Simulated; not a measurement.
# TlIn2: one candidate structure, part 2 of 2

Where does TlIn2 go from the start given, fluorite type (Fm-3m, No. 225)?

DFT PBE, scalar-relativistic, plane waves, PAW. The steps go on from the part before.

### Step 4. Relaxing cell and atoms (candidate A)

File input.yaml:

```yaml
crystal:
  lattice:
    - [0.0, 3.6561589437, 3.6561589437]
    - [3.6561589437, 0.0, 3.6561589437]
    - [3.6561589437, 3.6561589437, 0.0]
  atoms:
    - { symbol: Tl, position: [0.0, 0.0, 0.0] }
    - { symbol: In, position: [0.25, 0.25, 0.25] }
    - { symbol: In, position: [0.75, 0.75, 0.75] }
basis:
  ecutwfc: 420
kpoints:
  mp_grid: { grid: [12, 12, 12] }
hamiltonian:
  xc: pbe
scf:
  occupations: { method: gaussian, width: 0.1 }
output:
  forces: true
  stress: true
  eigenvalues: true
relax:
  adjacent_minimum: "off"
  f_tol: 0.01
  max_steps: 80
  cell: { stress_tol: 0.05 }
```

The run is started by

```console
> dft run input.yaml --threads 1 --pin off --max-ram 2560MiB --backend cpu --events-out ev --progress --plain --runs-dir out
```

Standard output:

```text
Warning: RAYON_NUM_THREADS=1 ignored (pool sized by the plan → 1); use --threads N
Engine: dft, x86_64-unknown-linux-gnu
Pseudopotentials: kind: paw
Pseudopotential: Tl, paw, valence charge 13, recommended cutoff 420 eV (normal), Tl.paw
Pseudopotential: In, paw, valence charge 13, recommended cutoff 420 eV (normal), In.paw
Functional definition: PBE
  parameter kappa = 0.804
  parameter beta = 0.06672455060314922
  exchange = pbe_x(kappa = kappa, mu = beta*pi^2/3)
  correlation = pbe_c(beta = beta)
Crystal: 3 atoms, lattice volume = 97.747 Å³
Basis set: ecut = 420 eV, 1917 PW (Γ), exchange–correlation on 72×72×72 points (8 copies of the dense FFT grid, shifted against one another)
Bands: 24, of which v1, the nominal top of the filled ones, is band 20 counted from 1 (19 counted from 0)
Symmetry: 48 space group operations
Space group: Fm-3m (ITA 225), of the structure as read, at distance tolerance 4.6e-5 Å
k-points: 72 of 1728
Non-local potential: Tl, projectors of the file, l = 0: 2, l = 1: 2, l = 2: 2, l = 3: 1
Non-local potential: In, projectors of the file, l = 0: 2, l = 1: 2, l = 2: 2, l = 3: 2
PAW form: soft (Blöchl's): semilocal exchange-correlation on the pseudo side does not see the compensation charge
PAW one-centre angular grid: Tl, 590 points (default); XC on 64 Gauss nodes
PAW one-centre angular grid: In, 590 points (default); XC on 64 Gauss nodes
Initial density: superposition of atomic densities (neutral atoms: chi_scale 0, normalization atom), corrected by the library's trained network
Initial wavefunctions: pseudopotential atomic-orbital guess
Functional: x = pbe(κ = 0.804, μ = 0.2195149727645171), c = pbe(β = 0.06672455060314922)
SCF iter   1: F=—  HF=-22639.417343 eV  |F-HF|=—  |Δ(HF+E_count)|=         —  Δρ=1.33e-3  dr2=2.66e-3  ethr=1.77e-3  ⟨swp⟩=6.1  Hψ=7892  notcnv=0
preconditioner: auto → LDOS  [metal: Δε(μ)=0.065 eV  Ē_g=14.025 eV  σ=0.100 eV  W_gap=0.33  n_scr=14 (ndim 8)  ℏωp=23.5 eV  f_vac=0.054  D(μ)=1.64/eV (n_scr^D=14)  β→1.0]
SCF iter   2: F=—  HF=-22639.414760 eV  |F-HF|=—  |Δ(HF+E_count)|=   2.58e-3  Δρ=9.67e-4  dr2=5.92e-4  ethr=6.83e-6  ⟨swp⟩=2.0  Hψ=3710  notcnv=0
SCF iter   3: F=—  HF=-22639.414553 eV  |F-HF|=—  |Δ(HF+E_count)|=   2.07e-4  Δρ=3.16e-4  dr2=1.15e-4  ethr=1.52e-6  ⟨swp⟩=2.0  Hψ=3124  notcnv=0
SCF iter   4: F=—  HF=-22639.414525 eV  |F-HF|=—  |Δ(HF+E_count)|=   2.76e-5  Δρ=1.27e-4  dr2=1.72e-5  ethr=2.96e-7  ⟨swp⟩=2.4  Hψ=3109  notcnv=0
SCF iter   5: F=—  HF=-22639.414525 eV  |F-HF|=—  |Δ(HF+E_count)|=   3.41e-7  Δρ=3.60e-5  dr2=9.97e-7  ethr=4.42e-8  ⟨swp⟩=2.9  Hψ=3156  notcnv=0
SCF iter   6: F=-22639.414525 eV  HF=-22639.414525 eV  |F-HF|=9.61e-9  |Δ(HF+E_count)|=   3.45e-7  Δρ=5.89e-6  dr2=2.71e-8  ethr=2.56e-10  ⟨swp⟩=4.1  Hψ=7786  notcnv=0
SCF 1 converged in 6 iterations: F = -22639.414525 eV  dr2 = 2.71e-8
relax step   1: F+E_penalty+E_count = -22639.41452460 eV  Δ(F+E_penalty+E_count) = +0.000e0 eV  max|allowed force component| = 1.542e-17 eV/Å  Δτ_max = 0.0000 Å  P = +0.136 GPa  Ω = 97.747 Å³  (6 SCF iters, dr2 threshold 1.00e-7 eV, accepted)
Crystal: 3 atoms, lattice volume = 98.128 Å³
Initial density: handed on by an earlier stage of this run
Initial wavefunctions: those handed on with the density
iter 1 solved again at ethr=2.12e-8 eV; its pass at ethr=3.10e-3 eV (dr2=8.28e-6 eV) is discarded
SCF iter   1: F=—  HF=-22639.414639 eV  |F-HF|=—  |Δ(HF+E_count)|=         —  Δρ=8.89e-5  dr2=9.06e-6  ethr=2.12e-8  ⟨swp⟩=3.0  Hψ=9392  notcnv=0
preconditioner: auto → LDOS  [metal: Δε(μ)=0.065 eV  Ē_g=14.021 eV  σ=0.100 eV  W_gap=0.33  n_scr=14 (ndim 8)  ℏωp=23.4 eV  f_vac=0.057  D(μ)=1.65/eV (n_scr^D=14)  β→1.0]
SCF iter   2: F=—  HF=-22639.414639 eV  |F-HF|=—  |Δ(HF+E_count)|=   3.73e-7  Δρ=5.71e-5  dr2=2.50e-6  ethr=2.12e-8  ⟨swp⟩=2.0  Hψ=3132  notcnv=0
SCF iter   3: F=—  HF=-22639.414639 eV  |F-HF|=—  |Δ(HF+E_count)|=   3.38e-7  Δρ=1.99e-5  dr2=4.02e-7  ethr=6.40e-9  ⟨swp⟩=2.0  Hψ=3134  notcnv=0
SCF iter   4: F=—  HF=-22639.414638 eV  |F-HF|=—  |Δ(HF+E_count)|=   1.01e-7  Δρ=6.43e-6  dr2=5.01e-8  ethr=1.03e-9  ⟨swp⟩=2.7  Hψ=3130  notcnv=0
SCF iter   5: F=-22639.414638 eV  HF=-22639.414638 eV  |F-HF|=3.02e-9  |Δ(HF+E_count)|=   1.13e-8  Δρ=1.95e-6  dr2=3.79e-9  ethr=1.19e-10  ⟨swp⟩=4.0  Hψ=5355  notcnv=0
SCF 2 converged in 5 iterations: F = -22639.414638 eV  dr2 = 3.79e-9
relax step   2: F+E_penalty+E_count = -22639.41463842 eV  Δ(F+E_penalty+E_count) = -1.138e-4 eV  max|allowed force component| = 7.864e-17 eV/Å  Δτ_max = 0.0000 Å  P = +0.034 GPa  Ω = 98.128 Å³  energy of the carried Pulay correction = -8.774e-5 eV  (5 SCF iters, dr2 threshold 4.65e-8 eV, accepted)
Initial wavefunctions: pseudopotential atomic-orbital guess (no wavefunctions were taken with the density)
iter 1 solved again at ethr=2.42e-7 eV; its pass at ethr=3.10e-3 eV (dr2=9.45e-5 eV) is discarded
SCF iter   1: F=—  HF=-22639.414720 eV  |F-HF|=—  |Δ(HF+E_count)|=         —  Δρ=6.32e-6  dr2=9.09e-9  ethr=2.42e-7  ⟨swp⟩=3.5  Hψ=13005  notcnv=0
eigensolver tolerance schedule: the retry pair's looser diagonalisation over-reported the residual by 10393.18 of it (diagonalisation noise at 4.34 of the residual, at the tolerance the schedule requests for it); recorded, not acted on — ethr = c·dr2/N_el stays at c = 1.0e-1
preconditioner: auto → LDOS  [metal: Δε(μ)=0.064 eV  Ē_g=14.020 eV  σ=0.100 eV  W_gap=0.33  n_scr=14 (ndim 8)  ℏωp=23.4 eV  f_vac=0.056  D(μ)=1.65/eV (n_scr^D=14)  β→1.0]
SCF iter   2: F=—  HF=-22639.414722 eV  |F-HF|=—  |Δ(HF+E_count)|=   1.65e-6  Δρ=1.60e-6  dr2=1.77e-9  ethr=2.33e-11  ⟨swp⟩=2.3  Hψ=3413  notcnv=0
SCF iter   3: F=—  HF=-22639.414722 eV  |F-HF|=—  |Δ(HF+E_count)|=  6.08e-10  Δρ=5.75e-7  dr2=2.92e-10  ethr=4.54e-12  ⟨swp⟩=2.0  Hψ=3130  notcnv=0
SCF iter   4: F=-22639.414722 eV  HF=-22639.414722 eV  |F-HF|=7.28e-12  |Δ(HF+E_count)|=  8.37e-11  Δρ=1.27e-7  dr2=1.76e-11  ethr=1.00e-12  ⟨swp⟩=4.2  Hψ=8784  notcnv=0
SCF 3 converged in 4 iterations: F = -22639.414722 eV  dr2 = 1.76e-11
relax step   3: F+E_penalty+E_count = -22639.41472189 eV  Δ(F+E_penalty+E_count) = -8.347e-5 eV  max|allowed force component| = 6.322e-17 eV/Å  Δτ_max = 0.0000 Å  P = +0.034 GPa  Ω = 98.128 Å³  stress off target by 3.37e-2 GPa  SCF on the basis re-selected at this cell (its energy is not comparable with the rows above)  (4 SCF iters)
basis re-selected at this cell: Δ(F+E_penalty+E_count) = -8.347e-5 eV, ΔP = -0.000 GPa vs the last step (what re-selecting the basis moved, of the pressure what is left beyond the Pulay correction that the steps carried, after the strain that the cell walked since its last selection, with what the two solves' SCF thresholds leave and, on support functions, any second-order correction that the steps lacked; it is no measure of the basis error at this ecutwfc). This SCF's stress stands 3.37e-2 GPa from its target on what of the cell is left free (relax.cell.stress_tol is 5.00e-2 GPa) and its largest allowed force component is 6.32e-17 eV/Å (relax.f_tol is 1.00e-2 eV/Å): within both
SCF converged after 4 iterations
Free energy (F): -22639.414722 eV
Harris-Foulkes:  -22639.414722 eV  (|F-HF|=7.28e-12)
Internal energy: -22639.406491 eV  (E = F + TS)
E sigma→0 (E₀):  -22639.410607 eV
Entropy (-TS):   -0.008231 eV (-2.744 meV/atom)
Fermi energy:    7.848143 eV
--- Per-component energies (eV) ---
  E_band       = -134.617092
  E_kinetic    = 815.060442
  E_local      = -3597.109862  (includes V_loc(G=0)·N_el)
  E_nonlocal   = 1048.676678
  E_hartree    = 1405.131863
  E_xc         = -661.248390
  E_vxc        = -340.196681  (∫ρ·V_xc dr)
  E_paw        = -18468.841837  (= ΣΔE_a)
  E_vpaw       = -871.311698  (= ΣTr[D̂ρ^β])
  E_aug_tail   = 0.000085  (compensation charges beyond the density's cutoff)
  E_ewald      = -3181.075469
  E_smearing   = -0.008231  (= −TS)
  E_closure    = 0.000000  (closes the sum)
  Σ components = -22639.414722   (vs F -22639.414722, Δ=0.00e0)
--- Forces (eV/Å), atoms counted from 1 ---
  atom   1  Tl    -0.00000000     0.00000000    -0.00000000
  atom   2  In    -0.00000000     0.00000000     0.00000000
  atom   3  In     0.00000000    -0.00000000     0.00000000
  max |Σ_I F_I| component: 5.09e-17 eV/Å
--- Stress (GPa, compression-positive) ---
        0.033721      -0.000000      -0.000000
       -0.000000       0.033721      -0.000000
       -0.000000      -0.000000       0.033721
  P = ⅓ Tr σ = 0.0337 GPa (0.337 kbar)
--- Band table (eV; the first three rows and the last of 72) ---
  k-point 0: bands = ["-6.8152", "-6.8152", "-6.7599", "-6.7599", "-6.7599", "-6.6667", "-6.6667", "-6.6667", "-6.5770", "-6.5770", "-3.6848", "-3.6848", "-3.6848", "-3.5904", "-3.5904", "-1.2248", "6.0995", "6.8129", "8.8380", "8.8380", "8.8380", "9.1322", "9.1322", "9.1322"]
  k-point 1: bands = ["-6.8109", "-6.8109", "-6.7606", "-6.7583", "-6.7583", "-6.6682", "-6.6682", "-6.6664", "-6.5812", "-6.5812", "-3.6869", "-3.6824", "-3.6824", "-3.5912", "-3.5912", "-1.1660", "5.9016", "6.5008", "8.4822", "8.5427", "8.5427", "9.4263", "9.4263", "10.1210"]
  k-point 2: bands = ["-6.7987", "-6.7987", "-6.7613", "-6.7538", "-6.7538", "-6.6727", "-6.6727", "-6.6670", "-6.5932", "-6.5932", "-3.6929", "-3.6764", "-3.6764", "-3.5933", "-3.5933", "-0.9900", "5.1667", "6.0735", "8.1910", "8.1910", "8.6847", "9.7142", "9.7142", "11.1435"]
  k-point 71: bands = ["-6.7611", "-6.7574", "-6.7574", "-6.7348", "-6.7096", "-6.7096", "-6.7000", "-6.6689", "-6.6343", "-6.6343", "-3.6859", "-3.6859", "-3.6242", "-3.6140", "-3.6066", "1.2469", "2.7356", "2.7356", "5.3904", "9.1469", "9.1469", "9.9844", "11.6979", "13.9836"]
--- Relaxed structure (2 steps of the walk, 2 accepted, 1 SCFs on fresh bases) ---
  F+E_penalty+E_count = -22639.41472189 eV   max|allowed force component| = 6.322e-17 eV/Å   (the final SCF, on the basis selected at the relaxed cell)
  cell:  # Å, volume = 98.1277 Å³
    - [3.901144212685686e-35, 3.660894563636144, 3.660894563636144]
    - [3.660894563636144, -1.019074406579118e-34, 3.660894563636144]
    - [3.660894563636144, 3.660894563636144, -6.289599853105495e-35]
  atoms:
    - { symbol: Tl, position: [-4.261660521482881e-35, 3.164237211229778e-35, 5.907795486862535e-35] }
    - { symbol: In, position: [0.24999999999999997, 0.24999999999999997, 0.24999999999999997] }
    - { symbol: In, position: [0.7499999999999999, 0.7499999999999999, 0.7499999999999999] }
```

Run time: 13 s. Hardware: 1 thread of Intel Xeon 6975P-C (Granite Rapids), shared host; peak memory 0.49 GiB.

The steps of the relaxation:

| step | energy from step 1 (eV/cell) | largest force component (eV/Å) | pressure (GPa) | volume (Å³) |
| --- | --- | --- | --- | --- |
| 1 | 0.0000 | 0.0000 | 0.14 | 97.75 |
| 2 | -0.0001 | 0.0000 | 0.03 | 98.13 |
| 3 | -0.0002 | 0.0000 | 0.03 | 98.13 |

Step 1 is the start. Step 3 repeats the geometry before it on a plane-wave basis chosen anew for that cell, so its energy need not be comparable with the rows above.

Lengths and angles in the start's conventional setting:

|  | before | after | change |
| --- | --- | --- | --- |
| a (Å) | 7.312 | 7.322 | +0.1 % |
| b (Å) | 7.312 | 7.322 | +0.1 % |
| c (Å) | 7.312 | 7.322 | +0.1 % |
| volume (Å³/atom) | 32.58 | 32.71 | +0.4 % |
| shortest distance (Å) | 3.166 | 3.170 | +0.1 % |
| space group (0.01 Å) | Fm-3m | Fm-3m | same |

Forces and stress were held to the start's 48 operations: a distortion of lower symmetry was not tested.

### Step 5. Variant: preconditioner resta, accuracy high, ecutwfc left out

File input.yaml:

```yaml
crystal:
  lattice:
    - [0.0, 3.6608945636, 3.6608945636]
    - [3.6608945636, 0.0, 3.6608945636]
    - [3.6608945636, 3.6608945636, 0.0]
  atoms:
    - { symbol: Tl, position: [0.0, 0.0, 0.0] }
    - { symbol: In, position: [0.25, 0.25, 0.25] }
    - { symbol: In, position: [0.75, 0.75, 0.75] }
kpoints:
  mp_grid: { grid: [12, 12, 12] }
hamiltonian:
  xc: pbe
scf:
  occupations: { method: gaussian, width: 0.1 }
  mixing: { preconditioner: resta }
output:
  forces: true
  eigenvalues: true
  stress: true
accuracy: high
```

The run is started by

```console
> dft run input.yaml --threads 1 --pin off --max-ram 2560MiB --backend cpu --events-out ev --progress --plain --runs-dir out
```

Standard output:

```text
Warning: RAYON_NUM_THREADS=1 ignored (pool sized by the plan → 1); use --threads N
[... 9 set-up lines as earlier in the session ...]
Crystal: 3 atoms, lattice volume = 98.128 Å³
Basis set: ecut = 420 eV, 1917 PW (Γ), exchange–correlation on 90×90×90 points (8 copies of the dense FFT grid, shifted against one another)
Bands: 24, of which v1, the nominal top of the filled ones, is band 20 counted from 1 (19 counted from 0)
[... 2 set-up lines as earlier in the session ...]
k-points: 72 of 1728
[... 8 set-up lines as earlier in the session ...]
SCF iter   1: F=—  HF=-22639.417482 eV  |F-HF|=—  |Δ(HF+E_count)|=         —  Δρ=1.32e-3  dr2=2.66e-3  ethr=1.77e-3  ⟨swp⟩=6.1  Hψ=7887  notcnv=0
preconditioner: resta → none: no Penn estimate of ε∞ (the spectrum reads as a metal's), so the residual is mixed unfiltered; type scf.mixing.eps_inf to filter at a value of your own  [metal: Δε(μ)=0.071 eV  Ē_g=14.013 eV  σ=0.100 eV  W_gap=0.36  ℏωp=23.4 eV]
SCF iter   2: F=—  HF=-22639.414675 eV  |F-HF|=—  |Δ(HF+E_count)|=   2.81e-3  Δρ=5.56e-4  dr2=2.68e-4  ethr=6.83e-6  ⟨swp⟩=2.0  Hψ=3712  notcnv=0
SCF iter   3: F=—  HF=-22639.414651 eV  |F-HF|=—  |Δ(HF+E_count)|=   2.40e-5  Δρ=2.13e-4  dr2=3.20e-5  ethr=6.88e-7  ⟨swp⟩=2.0  Hψ=3126  notcnv=0
SCF iter   4: F=—  HF=-22639.414717 eV  |F-HF|=—  |Δ(HF+E_count)|=   6.63e-5  Δρ=7.90e-5  dr2=3.86e-6  ethr=8.21e-8  ⟨swp⟩=2.0  Hψ=3131  notcnv=0
SCF iter   5: F=—  HF=-22639.414722 eV  |F-HF|=—  |Δ(HF+E_count)|=   5.41e-6  Δρ=3.22e-5  dr2=9.31e-7  ethr=9.89e-9  ⟨swp⟩=2.0  Hψ=3129  notcnv=0
iter 6 met the thresholds in force, and the SCF goes on for the forces or the stress (scf.convergence.dr2_threshold)
SCF iter   6: F=-22639.414722 eV  HF=-22639.414722 eV  |F-HF|=1.42e-8  |Δ(HF+E_count)|=   3.84e-7  Δρ=4.30e-6  dr2=1.92e-8  ethr=2.56e-10  ⟨swp⟩=3.5  Hψ=7099  notcnv=0
SCF iter   7: F=—  HF=-22639.414722 eV  |F-HF|=—  |Δ(HF+E_count)|=   2.32e-8  Δρ=4.87e-7  dr2=3.96e-10  ethr=4.91e-11  ⟨swp⟩=2.0  Hψ=3134  notcnv=0
SCF iter   8: F=-22639.414722 eV  HF=-22639.414722 eV  |F-HF|=0.00e0  |Δ(HF+E_count)|=   1.28e-9  Δρ=1.16e-7  dr2=7.02e-12  ethr=1.00e-12  ⟨swp⟩=5.4  Hψ=6543  notcnv=0
SCF 1 converged in 8 iterations: F = -22639.414722 eV  dr2 = 7.02e-12
SCF converged after 8 iterations
Free energy (F): -22639.414722 eV
Harris-Foulkes:  -22639.414722 eV  (|F-HF|=0.00e0)
Internal energy: -22639.406491 eV  (E = F + TS)
E sigma→0 (E₀):  -22639.410607 eV
Entropy (-TS):   -0.008231 eV (-2.744 meV/atom)
Fermi energy:    7.848142 eV
--- Per-component energies (eV) ---
  E_band       = -134.617146
  E_kinetic    = 815.060468
  E_local      = -3597.109889  (includes V_loc(G=0)·N_el)
  E_nonlocal   = 1048.676671
  E_hartree    = 1405.131878
  E_xc         = -661.248398
  E_vxc        = -340.196690  (∫ρ·V_xc dr)
  E_paw        = -18468.841837  (= ΣΔE_a)
  E_vpaw       = -871.311692  (= ΣTr[D̂ρ^β])
  E_aug_tail   = 0.000085  (compensation charges beyond the density's cutoff)
  E_ewald      = -3181.075469
  E_smearing   = -0.008231  (= −TS)
  E_closure    = 0.000000  (closes the sum)
  Σ components = -22639.414722   (vs F -22639.414722, Δ=0.00e0)
--- Forces (eV/Å), atoms counted from 1 ---
  atom   1  Tl    -0.00000000     0.00000000    -0.00000000
  atom   2  In    -0.00000000    -0.00000000     0.00000000
  atom   3  In    -0.00000000     0.00000000     0.00000000
  max |Σ_I F_I| component: 3.70e-17 eV/Å
--- Stress (GPa, compression-positive) ---
        0.033724       0.000000       0.000000
       -0.000000       0.033724       0.000000
        0.000000      -0.000000       0.033724
  P = ⅓ Tr σ = 0.0337 GPa (0.337 kbar)
--- Band table (eV; the first three rows and the last of 72) ---
  k-point 0: bands = ["-6.8152", "-6.8152", "-6.7599", "-6.7599", "-6.7599", "-6.6667", "-6.6667", "-6.6667", "-6.5770", "-6.5770", "-3.6848", "-3.6848", "-3.6848", "-3.5904", "-3.5904", "-1.2248", "6.0995", "6.8129", "8.8380", "8.8380", "8.8380", "9.1322", "9.1322", "9.1322"]
  k-point 1: bands = ["-6.8109", "-6.8109", "-6.7606", "-6.7583", "-6.7583", "-6.6682", "-6.6682", "-6.6664", "-6.5812", "-6.5812", "-3.6869", "-3.6824", "-3.6824", "-3.5912", "-3.5912", "-1.1660", "5.9016", "6.5008", "8.4822", "8.5427", "8.5427", "9.4263", "9.4263", "10.1210"]
  k-point 2: bands = ["-6.7987", "-6.7987", "-6.7613", "-6.7538", "-6.7538", "-6.6727", "-6.6727", "-6.6670", "-6.5932", "-6.5932", "-3.6929", "-3.6764", "-3.6764", "-3.5933", "-3.5933", "-0.9900", "5.1667", "6.0735", "8.1910", "8.1910", "8.6847", "9.7142", "9.7142", "11.1435"]
  k-point 71: bands = ["-6.7611", "-6.7574", "-6.7574", "-6.7348", "-6.7096", "-6.7096", "-6.7000", "-6.6689", "-6.6343", "-6.6343", "-3.6860", "-3.6860", "-3.6242", "-3.6140", "-3.6066", "1.2469", "2.7356", "2.7356", "5.3904", "9.1469", "9.1469", "9.9844", "11.6979", "13.9836"]
```

Wall time 5.3 s (1 thread of Intel Xeon 6975P-C (Granite Rapids), shared host); peak memory 0.5 GiB.

| run | ending | energy change | pressure (GPa) | gap (eV) | force (eV/Å) | cycles | time |
| --- | --- | --- | --- | --- | --- | --- | --- |
| step 4 | converged | 0 | 0.0 | 0.00 | 0.00 | - | 13 s |
| variant | converged | 0.0 meV/atom | 0.0 | 0.00 | 0.00 | 8 | 5.3 s |

The changed input (mixing and accuracy level) leaves the energy the same to the digits printed.

### Step 6. What came out

The summary covers parts 1 to 2.

Formation energies count from the elements, computed with the same settings in runs not shown here.

Rows marked E are candidates relaxed earlier by the same steps.

| candidate | start | space group at the end | atoms | volume (Å³/atom) | energy above the lowest (meV/atom) | gap on the mesh (eV) | formation energy (eV/atom) |
| --- | --- | --- | --- | --- | --- | --- | --- |
| E1 | ThCu2 type (P6/mmm, No. 191) | P6/mmm | 3 | 29.27 | 0.0 | 0.00 | +0.009 |
| A | fluorite type (Fm-3m, No. 225) | Fm-3m | 3 | 32.71 | 134.2 | 0.00 | +0.144 |

The lowest is E1, in P6/mmm; A follows 134 meV/atom higher. The ranking holds among these candidates alone. Its formation energy is near zero. Spin-orbit coupling is left out for Tl.
